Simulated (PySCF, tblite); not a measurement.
**C5H12B2O2: geometry, infrared bands and NMR shifts**

Wanted: the infrared bands and NMR shifts of C5H12B2O2 (`BOB(OC)/C(C)=C\C`), by calculation.

Computed with tblite 0.8.0 and PySCF 2.14.0, with density-fitted response routines of our own, on a single molecule in the gas phase. Atoms count from 0, in the outputs and in this text.

**1. The starting structure**

21 atoms, charge 0, multiplicity 1; geometry from: force field or distance geometry start.

Bonds of the start (Å): B0–O1 1.44, O1–B2 1.47, B2–O3 1.48, O3–C4 1.40, B2–C5 1.55, C5–C6 1.48, C5–C7 1.34, C7–C8 1.48, B0–H9 1.18, B0–H10 1.20, C4–H11 1.12, C4–H12 1.12, C4–H13 1.12, C6–H14 1.12, C6–H15 1.11, C6–H16 1.12, C7–H17 1.10, C8–H18 1.12, C8–H19 1.12, C8–H20 1.14.

**2. Relaxing the molecule with GFN2-xTB**

What the job is given:

```
{"job": {"kind": "relax", "xc": "GFN2-xTB", "basis": "xTB"}, "charge": 0, "multiplicity": 1}
B     -1.814400     2.204400     0.116800
O     -0.825600     1.389800     0.784500
B     -0.224600     0.409600    -0.132700
O     -1.143400    -0.103500    -1.170100
C     -2.180200    -0.787600    -0.519300
C      0.847400    -0.521300     0.481300
C      0.486000    -1.579600     1.446100
C      2.133500    -0.361700     0.149200
C      2.549600     0.682300    -0.819300
H     -1.481100     3.312000    -0.120600
H     -2.930500     2.071800     0.527600
H     -2.184600    -1.843700    -0.889800
H     -2.030800    -0.798500     0.594200
H     -3.163400    -0.311000    -0.751400
H     -0.071000    -1.151500     2.321600
H      1.337100    -2.150700     1.861900
H     -0.133100    -2.336200     0.896000
H      2.867700    -1.049600     0.602500
H      2.238300     0.450800    -1.873600
H      3.659700     0.810800    -0.755300
H      2.054500     1.680400    -0.595300
```

Run with:

```sh
$ OMP_NUM_THREADS=1 python probes_run.py task.json out
```

This one command runs all jobs of the session in turn.

What it wrote:

```text
step      E/eV     max force
  0    -746.55897    4.275
  1    -747.26211    2.779
  2    -747.59736    3.104
  3    -747.77661    1.498
  4    -747.86273    0.641
  5    -747.90259    0.621
  6    -747.92960    0.475
  7    -747.96416    0.471
  8    -747.99614    0.569
  9    -748.03690    0.590
 10    -748.08534    0.614
 11    -748.14696    0.619
 12    -748.20668    0.649
 13    -748.25024    0.449
 14    -748.28303    0.413
 15    -748.31442    0.338
 16    -748.34448    0.441
 17    -748.37369    0.489
 18    -748.39935    0.411
 19    -748.41716    0.354
 20    -748.43886    0.463
 21    -748.46006    0.333
 22    -748.50450    0.399
 23    -748.53577    0.433
 24    -748.57880    0.424
 25    -748.60743    0.383
 26    -748.61189    0.787
 27    -748.65284    0.342
 28    -748.67217    0.288
 29    -748.71407    0.404
 30    -748.73606    0.386
 31    -748.76119    0.424
 32    -748.78535    0.424
 33    -748.80516    0.345
 34    -748.81901    0.276
 35    -748.82771    0.235
 36    -748.83500    0.207
 37    -748.84114    0.158
 38    -748.84643    0.147
 39    -748.85163    0.162
 40    -748.85800    0.175
 41    -748.86499    0.181
 42    -748.87194    0.179
 43    -748.87874    0.181
 44    -748.88594    0.218
 45    -748.89366    0.219
 46    -748.90059    0.187
 47    -748.90520    0.151
 48    -748.90807    0.149
 49    -748.91057    0.129
 50    -748.91368    0.136
 51    -748.91757    0.150
 52    -748.92174    0.153
 53    -748.92540    0.170
 54    -748.92836    0.168
 55    -748.93126    0.135
 56    -748.93473    0.163
 57    -748.93894    0.187
 58    -748.94369    0.163
 59    -748.94824    0.153
 60    -748.95202    0.154
 61    -748.95550    0.168
 62    -748.95892    0.156
 63    -748.96212    0.117
 64    -748.96402    0.112
 65    -748.96596    0.093
 66    -748.96746    0.080
 67    -748.96886    0.091
 68    -748.97028    0.100
 69    -748.97189    0.092
 70    -748.97361    0.072
 71    -748.97515    0.085
 72    -748.97658    0.095
 73    -748.97800    0.099
 74    -748.97963    0.097
 75    -748.98151    0.097
 76    -748.98358    0.117
 77    -748.98570    0.108
 78    -748.98778    0.097
 79    -748.98951    0.089
 80    -748.99086    0.071
 81    -748.99165    0.064
 82    -748.99219    0.052
 83    -748.99272    0.057
 84    -748.99333    0.059
 85    -748.99394    0.054
 86    -748.99460    0.056
 87    -748.99531    0.065
 88    -748.99614    0.065
 89    -748.99697    0.070
 90    -748.99775    0.063
 91    -748.99849    0.063
 92    -748.99921    0.065
 93    -748.99980    0.116
 94    -749.00054    0.066
 95    -749.00132    0.060
 96    -749.00225    0.062
 97    -749.00286    0.059
 98    -749.00367    0.057
 99    -749.00415    0.058
100    -749.00458    0.045
101    -749.00498    0.046
102    -749.00536    0.040
103    -749.00561    0.028
104    -749.00578    0.033
105    -749.00595    0.035
106    -749.00616    0.035
107    -749.00640    0.040
108    -749.00662    0.031
109    -749.00681    0.030
110    -749.00701    0.028
111    -749.00723    0.031
112    -749.00746    0.032
113    -749.00767    0.032
114    -749.00788    0.033
115    -749.00813    0.038
116    -749.00854    0.046
117    -749.00927    0.062
118    -749.01026    0.072
119    -749.01108    0.105
120    -749.01180    0.111
121    -749.01256    0.047
122    -749.01287    0.040
123    -749.01324    0.027
124    -749.01337    0.027
125    -749.01349    0.023
126    -749.01354    0.022
127    -749.01362    0.019
128    -749.01368    0.016
129    -749.01374    0.015
130    -749.01378    0.016
131    -749.01384    0.016
132    -749.01391    0.020
133    -749.01402    0.026
134    -749.01415    0.024
135    -749.01430    0.028
136    -749.01445    0.029
137    -749.01458    0.031
138    -749.01468    0.025
139    -749.01476    0.017
140    -749.01480    0.011
141    -749.01483    0.013
142    -749.01485    0.012
143    -749.01489    0.015
144    -749.01494    0.021
145    -749.01502    0.022
146    -749.01513    0.024
147    -749.01528    0.027
148    -749.01543    0.027
149    -749.01558    0.032
150    -749.01570    0.031
151    -749.01578    0.031
152    -749.01588    0.023
153    -749.01596    0.018
154    -749.01601    0.021
155    -749.01606    0.017
156    -749.01611    0.021
157    -749.01618    0.023
158    -749.01627    0.023
159    -749.01637    0.026
160    -749.01649    0.033
161    -749.01667    0.037
162    -749.01697    0.049
163    -749.01745    0.055
164    -749.01812    0.086
165    -749.01891    0.070
166    -749.01987    0.073
167    -749.02069    0.102
168    -749.02136    0.066
169    -749.02171    0.064
170    -749.02217    0.042
171    -749.02234    0.019
172    -749.02243    0.026
173    -749.02248    0.025
174    -749.02252    0.017
175    -749.02255    0.013
176    -749.02259    0.013
177    -749.02264    0.021
178    -749.02272    0.027
179    -749.02285    0.030
180    -749.02302    0.029
181    -749.02318    0.026
182    -749.02329    0.021
183    -749.02336    0.018
184    -749.02342    0.024
185    -749.02348    0.019
186    -749.02353    0.018
187    -749.02356    0.011
188    -749.02359    0.009
```

Along the way: (not every step is listed)

| step | energy from step 0 (eV) | largest force (eV/Å) |
| --- | --- | --- |
| 0 | 0.0000 | 4.2748 |
| 1 | -0.7031 | 2.7788 |
| 2 | -1.0384 | 3.1036 |
| 3 | -1.2176 | 1.4977 |
| 4 | -1.3038 | 0.6407 |
| 5 | -1.3436 | 0.6209 |
| 6 | -1.3706 | 0.4747 |
| 7 | -1.4052 | 0.4705 |
| 8 | -1.4372 | 0.5692 |
| 25 | -2.0485 | 0.3829 |
| 42 | -2.3130 | 0.1792 |
| 59 | -2.3893 | 0.1534 |
| 76 | -2.4246 | 0.1167 |
| 93 | -2.4408 | 0.1157 |
| 110 | -2.4480 | 0.0278 |
| 127 | -2.4546 | 0.0191 |
| 144 | -2.4560 | 0.0208 |
| 161 | -2.4577 | 0.0371 |
| 178 | -2.4638 | 0.0269 |
| 183 | -2.4644 | 0.0179 |
| 184 | -2.4644 | 0.0236 |
| 185 | -2.4645 | 0.0191 |
| 186 | -2.4646 | 0.0176 |
| 187 | -2.4646 | 0.0114 |
| 188 | -2.4646 | 0.0088 |

Distances of close pairs at the start and the end, largest changes first:

| bond | before (Å) | after (Å) | change (Å) |
| --- | --- | --- | --- |
| B0–O1 | 1.445 | 1.299 | -0.146 |
| O1–B2 | 1.471 | 1.329 | -0.142 |
| B2–O3 | 1.478 | 1.363 | -0.115 |
| C8–H20 | 1.136 | 1.085 | -0.052 |
| B2–C5 | 1.547 | 1.588 | +0.041 |
| C6–H16 | 1.122 | 1.088 | -0.034 |
| C6–H14 | 1.123 | 1.089 | -0.033 |
| C8–H18 | 1.123 | 1.090 | -0.033 |

The final coordinates are the input of the step that follows.

**3. Vibrational analysis with GFN2-xTB**

What the job is given:

```
{"job": {"kind": "ir", "xc": "GFN2-xTB", "basis": "xTB"}, "charge": 0, "multiplicity": 1}
B     -1.215394     2.365824    -0.047269
O     -0.811206     1.133203     0.016254
B     -0.511466    -0.157880     0.115811
O     -1.430645    -1.120699    -0.176434
C     -2.746516    -0.844799    -0.591864
C      0.906207    -0.675888     0.610506
C      0.860033    -1.880670     1.514231
C      2.079757    -0.141955     0.276980
C      2.306795     1.022098    -0.629976
H     -1.086825     2.972971    -1.055541
H     -1.703755     2.875868     0.901545
H     -3.018154    -1.578594    -1.353106
H     -3.426488    -0.943491     0.259281
H     -2.843150     0.163325    -1.004160
H      0.292613    -1.652352     2.415481
H      1.859569    -2.202567     1.798627
H      0.349388    -2.695107     1.004635
H      2.991826    -0.578871     0.672931
H      2.991189     0.740709    -1.430624
H      2.769230     1.841156    -0.077511
H      1.378072     1.374663    -1.065565
```

What it wrote:

```text
mode    cm-1     km/mol
  1     -36.3      0.20
  2      25.0      0.10
  3      81.7      0.24
  4      85.7      0.14
  5     118.3      1.04
  6     129.9      1.69
  7     140.4      2.67
  8     160.2      0.87
  9     211.8      2.15
 10     241.9      1.57
 11     270.7      0.55
 12     293.3      4.40
 13     313.5      1.26
 14     407.8      2.70
 15     464.9      3.92
 16     546.8      8.86
 17     590.2     49.06
 18     640.9     15.91
 19     837.3     13.65
 20     888.2    116.73
 21     926.8      7.80
 22     957.0     59.16
 23    1008.5     44.36
 24    1020.0      1.58
 25    1045.8     18.70
 26    1047.5      5.27
 27    1064.0    114.29
 28    1124.9     11.29
 29    1130.5     19.23
 30    1143.3     49.01
 31    1182.7     74.18
 32    1210.7    320.96
 33    1251.9     27.14
 34    1329.1      1.94
 35    1394.0      0.77
 36    1402.1      3.43
 37    1409.8      2.74
 38    1472.9      4.25
 39    1474.0      4.16
 40    1478.8      2.64
 41    1479.3      5.94
 42    1483.7      2.70
 43    1491.3      9.28
 44    1543.1    517.56
 45    1707.2     21.73
 46    2501.9    206.39
 47    2513.3    209.90
 48    2942.8     37.14
 49    2953.8     37.12
 50    2979.5     32.09
 51    2986.4     29.90
 52    3002.6     28.34
 53    3005.1     27.29
 54    3007.8     66.65
 55    3023.8     62.67
 56    3029.0     20.65
 57    3079.1     27.48
```

The strongest bands and the atoms that carry them (share of the mass-weighted mode):

| cm⁻¹ | km/mol | atoms |
| --- | --- | --- |
| 888 | 116.7 | H9 36 %, H10 36 %, B0 26 % |
| 1064 | 114.3 | B2 43 %, B0 10 % |
| 1183 | 74.2 | C5 19 %, O3 10 % |
| 1211 | 321.0 | B2 32 %, O3 25 %, C5 14 % |
| 1543 | 517.6 | O1 56 %, B0 30 %, B2 13 % |
| 2502 | 206.4 | H9 92 % |
| 2513 | 209.9 | H10 92 % |
| 3008 | 66.7 | H17 62 %, H18 19 % |

**4. Nuclear shieldings: PBE0/pcSseg-1**

The job, as its differences from that of step 3:

```diff
@@ -1,2 +1,2 @@
-{"job": {"kind": "ir", "xc": "GFN2-xTB", "basis": "xTB"}, "charge": 0, "multiplicity": 1}
+{"job": {"kind": "nmr", "xc": "PBE0", "basis": "pcSseg-1"}, "charge": 0, "multiplicity": 1}
 B     -1.215394     2.365824    -0.047269
```

With the program's defaults for keys left out, this is: GIAO PBE0/pcSseg-1 NMR shielding, non-relativistic, gas phase.

What it wrote:

```text
coarse grid: 17216 points
cycle   1  E = -397.2791964823  dE =  1.100e+00  |g| = 8.211e-01  |ddm| = 3.881e+00
cycle   2  E = -397.1463128689  dE =  1.329e-01  |g| = 1.187e+00  |ddm| = 1.422e+00
cycle   3  E = -397.4073369345  dE = -2.610e-01  |g| = 1.183e-01  |ddm| = 9.272e-01
cycle   4  E = -397.4100666756  dE = -2.730e-03  |g| = 4.279e-02  |ddm| = 1.164e-01
cycle   5  E = -397.4104752448  dE = -4.086e-04  |g| = 1.606e-02  |ddm| = 4.509e-02
cycle   6  E = -397.4105335406  dE = -5.830e-05  |g| = 5.035e-03  |ddm| = 1.582e-02
cycle   7  E = -397.4105397145  dE = -6.174e-06  |g| = 7.144e-04  |ddm| = 4.406e-03
final grid: 165336 points
cycle   8  E = -397.4842688831  dE = -5.507e-05  |g| = 1.311e-02  |ddm| = 3.379e-02
cycle   9  E = -397.4842421523  dE =  2.673e-05  |g| = 1.817e-02  |ddm| = 1.901e-02
cycle  10  E = -397.4843032743  dE = -6.112e-05  |g| = 1.606e-03  |ddm| = 1.108e-02
cycle  11  E = -397.4843038563  dE = -5.820e-07  |g| = 2.107e-04  |ddm| = 1.535e-03
cycle  12  E = -397.4843038643  dE = -7.990e-09  |g| = 1.003e-04  |ddm| = 2.452e-04
cycle  13  E = -397.4843038662  dE = -1.918e-09  |g| = 5.081e-05  |ddm| = 1.077e-04
cycle  14  E = -397.4843038669  dE = -6.577e-10  |g| = 6.826e-06  |ddm| = 4.813e-05
converged SCF energy = -397.4843038669

GIAO shielding tensors (ppm)
atom      isotropic    diamagn.    paramagn.     s11        s22        s33       span
  0 B       58.678     196.796    -138.118      9.754     55.590    110.689    100.934
  1 O       63.780     392.336    -328.556    -68.686     49.615    210.411    279.097
  2 B       77.875     199.595    -121.720     58.488     80.109     95.029     36.541
  3 O      233.075     397.192    -164.117    112.062    241.420    345.744    233.682
  4 C      134.503     242.643    -108.141    104.347    115.841    183.320     78.974
  5 C       46.654     262.320    -215.666    -60.186     40.114    160.035    220.221
  6 C      159.922     246.731     -86.809    142.721    152.178    184.867     42.146
  7 C       41.986     255.962    -213.976    -70.275     57.183    139.049    209.324
  8 C      165.936     251.050     -85.114    151.370    163.020    183.417     32.047
  9 H       26.097      31.072      -4.975     25.366     26.078     26.847      1.481
 10 H       26.177      30.774      -4.597     25.543     25.832     27.156      1.613
 11 H       27.804      27.652       0.152     23.581     25.780     34.053     10.471
 12 H       27.973      27.703       0.269     23.775     25.562     34.582     10.806
 13 H       27.704      29.307      -1.603     23.310     27.329     32.474      9.164
 14 H       29.886      29.910      -0.023     26.162     28.329     35.168      9.006
 15 H       30.133      30.179      -0.046     26.508     29.066     34.824      8.316
 16 H       29.333      30.238      -0.905     24.834     29.228     33.937      9.103
 17 H       25.442      33.045      -7.603     23.339     24.006     28.980      5.641
 18 H       29.951      29.703       0.248     26.230     27.633     35.989      9.760
 19 H       29.965      29.905       0.060     26.740     27.193     35.961      9.220
 20 H       29.542      33.984      -4.442     24.599     30.467     33.560      8.961
```

It took 32 s on 1 thread of Arm Neoverse V2, shared host; peak memory 1 GiB.

The references, computed at this level on geometries of the same kind, shield at (ppm): 1H TMS 31.72, 13C TMS 186.9, 17O H2O 336.1, 11B BF3·OEt2 100.1. Their shielding less the atom's gives the shift. The references are single molecules in the gas phase, so shifts against H2O, NH3, PH3, H3PO4 or CFCl3 are not on the usual liquid scales and can be off by tens of ppm. Atoms listed in one row are averaged.

| atoms | environment | σ (ppm) | δ (ppm) | δ scaled to CDCl3 |
| --- | --- | --- | --- | --- |
| C7 | alkene CH | 42.0 | 144.9 | 139.5 |
| C5 | fully substituted alkene carbon | 46.7 | 140.3 | 135.0 |
| C4 | methyl carbon bonded to O | 134.5 | 52.4 | 49.2 |
| C6 | allylic methyl carbon | 159.9 | 27.0 | 24.4 |
| C8 | allylic methyl carbon | 165.9 | 21.0 | 18.6 |
| H17 | hydrogen on an alkene CH | 25.44 | 6.28 | 6.02 |
| H9, H10 | hydrogen on a boron bonded to O | 26.14 | 5.58 | – |
| H11, H12, H13 | hydrogen on a methyl carbon bonded to O | 27.83 | 3.89 | 3.77 |
| H14, H15, H16 | hydrogen on an allylic methyl carbon | 29.78 | 1.93 | 1.93 |
| H18, H19, H20 | hydrogen on an allylic methyl carbon | 29.82 | 1.90 | 1.89 |
| B0 | boron bonded to O, 2 H | 58.7 | 41.4 | – |
| B2 | boron bonded to C, 2 O | 77.9 | 22.2 | – |
| O1 | oxygen bonded to 2 B | 63.8 | 272.3 | – |
| O3 | oxygen bonded to C, B | 233.1 | 103.0 | – |

The scaled column applies a straight-line fit of computed shieldings to shifts measured in CDCl3 (root-mean-square error 0.16 ppm for H, 1.9 ppm for C).

Charges from the same density, by scheme (e):

| atoms | Mulliken | IAO | Hirshfeld | ESP fit |
| --- | --- | --- | --- | --- |
| B0 | 0.23 | 0.16 | 0.18 | 0.38 |
| O1 | -0.37 | -0.35 | -0.16 | -0.30 |
| B2 | 0.71 | 0.47 | 0.26 | 0.66 |
| O3 | -0.50 | -0.39 | -0.17 | -0.34 |
| C4 | -0.03 | -0.20 | -0.03 | -0.23 |
| C5 | -0.45 | -0.14 | -0.08 | -0.29 |
| C6 | -0.19 | -0.41 | -0.12 | -0.43 |
| C7 | -0.19 | -0.12 | -0.04 | 0.03 |
| C8 | -0.23 | -0.42 | -0.12 | -0.49 |

Mayer bond orders: B0–O1 1.22, O1–B2 1.02, B2–O3 1.21, O3–C4 0.89, B2–C5 0.88, C5–C6 1.07, C5–C7 1.91, C7–C8 1.08.

**5. Summary of results**

```
                                                              quantity                               value
                             strongest single infrared mode (GFN2-xTB)               1543 cm⁻¹, 518 km/mol
                                          zero-point energy (GFN2-xTB)                      104.7 kcal/mol
                                13C shifts against TMS (PBE0/pcSseg-1)  144.9, 140.3, 52.4, 27.0, 21.0 ppm
1H shifts against TMS (PBE0/pcSseg-1, means over atoms taken as alike)    6.28, 5.58, 3.89, 1.93, 1.90 ppm
                           11B shifts against BF3·OEt2 (PBE0/pcSseg-1)                      41.4, 22.2 ppm
                                17O shifts against H2O (PBE0/pcSseg-1)                    272.3, 103.0 ppm
```

The optimisation took 188 steps and gained 2.465 eV; among the close pairs (by a distance rule), B0–O1 changed most, from 1.445 to 1.299 Å. The lowest mode is imaginary (36i cm⁻¹), so the xTB geometry is not a minimum. The strongest single mode, at 1543 cm⁻¹, moves mainly O1 and B0. Unscaled tight-binding wavenumbers are off by several per cent, some by more. Its intensities can rank the bands wrongly. The most deshielded hydrogen is H17 (hydrogen on an alkene CH), at 6.28 ppm: a vinylic proton, deshielded by the sp2 carbon and the C=C anisotropy. At PBE0/pcSseg-1: Shielding is most anisotropic at O1 (span 279 ppm, paramagnetic term -329 ppm).
